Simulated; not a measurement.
# CH7NSi2: the cost of one run

All numbers are computed with an electronic-structure code through its Python package. Level of theory: r2SCAN0/def2-SVPD.

### 1 The structure

Bond lengths: N1–C2 1.246 Å, C2–Si3 1.841 Å, C2–Si4 1.832 Å, N1–H5 1.017 Å, Si3–H6 1.518 Å, Si3–H7 1.527 Å, Si3–H8 1.446 Å, Si4–H9 1.555 Å, Si4–H10 1.506 Å, Si4–H11 1.428 Å. Angles (14 of 16 angles, heavy atoms first): N1–C2–Si3 123.7°, N1–C2–Si4 123.5°, Si3–C2–Si4 112.6°, C2–N1–H5 116.8°, C2–Si3–H6 110.2°, C2–Si3–H7 112.6°, C2–Si3–H8 114.6°, C2–Si4–H9 108.6°, C2–Si4–H10 113.0°, C2–Si4–H11 115.1°, H6–Si3–H7 105.0°, H6–Si3–H8 106.5°, H7–Si3–H8 107.3°, H9–Si4–H10 103.8°.

The script holds or builds the structure itself.

### 2 The script

The input, ip_ch7nsi2.py:

```python
"""Removing and adding an electron on CH7NSi2 at fixed geometry."""

import logging
import sys

import dft as az

logging.basicConfig(stream=sys.stdout, format="%(name)s: %(message)s")
log = logging.getLogger("dft_job")
log.setLevel(logging.INFO)


def energy_of(molecule, charge=0, unpaired=0):
    calc = (
        molecule.calculation()
        .basis(gaussian="def2-SVPD")  # atom-centred Gaussian functions
        .functional("r2scan0")
    )
    if charge:
        calc = calc.charge(charge)
    if unpaired:
        calc = calc.spin("collinear", total=unpaired)
    return calc.run(threads=1, pin="off").report["free_energy_ev"]


def main() -> None:
    geometry_ang = [
        ("N", [-0.2814, 1.7495, -0.6195]),
        ("C", [-0.142, 0.57, -0.2429]),
        ("Si", [0.8715, 0.0742, 1.2117]),
        ("Si", [-0.8372, -0.8677, -1.1409]),
        ("H", [0.164, 2.4671, -0.0534]),
        ("H", [1.4762, 1.2995, 1.8724]),
        ("H", [2.0657, -0.7959, 0.8256]),
        ("H", [0.1407, -0.63, 2.2423]),
        ("H", [-1.7804, -1.6439, -0.1788]),
        ("H", [-1.7373, -0.4695, -2.2805]),
        ("H", [0.1257, -1.8102, -1.6152]),
    ]
    geometry = az.Crystal.molecule()
    for symbol, xyz in geometry_ang:
        geometry = geometry.atom(symbol, xyz)

    # total-energy differences at one geometry
    parent = energy_of(geometry, 0, 0)
    cation = energy_of(geometry, 1, 1)
    log.info(f"E(N)   = {parent:.5f} eV")
    log.info(f"E(N-1) = {cation:.5f} eV  (1 unpaired)")
    log.info(f"vertical ionisation energy {cation - parent:.3f} eV")
    anion = energy_of(geometry, -1, 1)
    log.info(f"E(N+1) = {anion:.5f} eV  (1 unpaired)")
    log.info(f"vertical electron affinity {parent - anion:.3f} eV" + ("" if anion < parent else " (unbound in this basis)"))
    log.info(f"fundamental gap IP - EA = {cation + anion - 2 * parent:.3f} eV")


if __name__ == "__main__":
    main()
```

### 3 The run

Command:

```bash
> python ip_ch7nsi2.py
```

Q: Estimate wall time and peak memory on 1 thread of Arm Neoverse V2, shared host.

About 50 s, with a peak of 0.52 GiB.
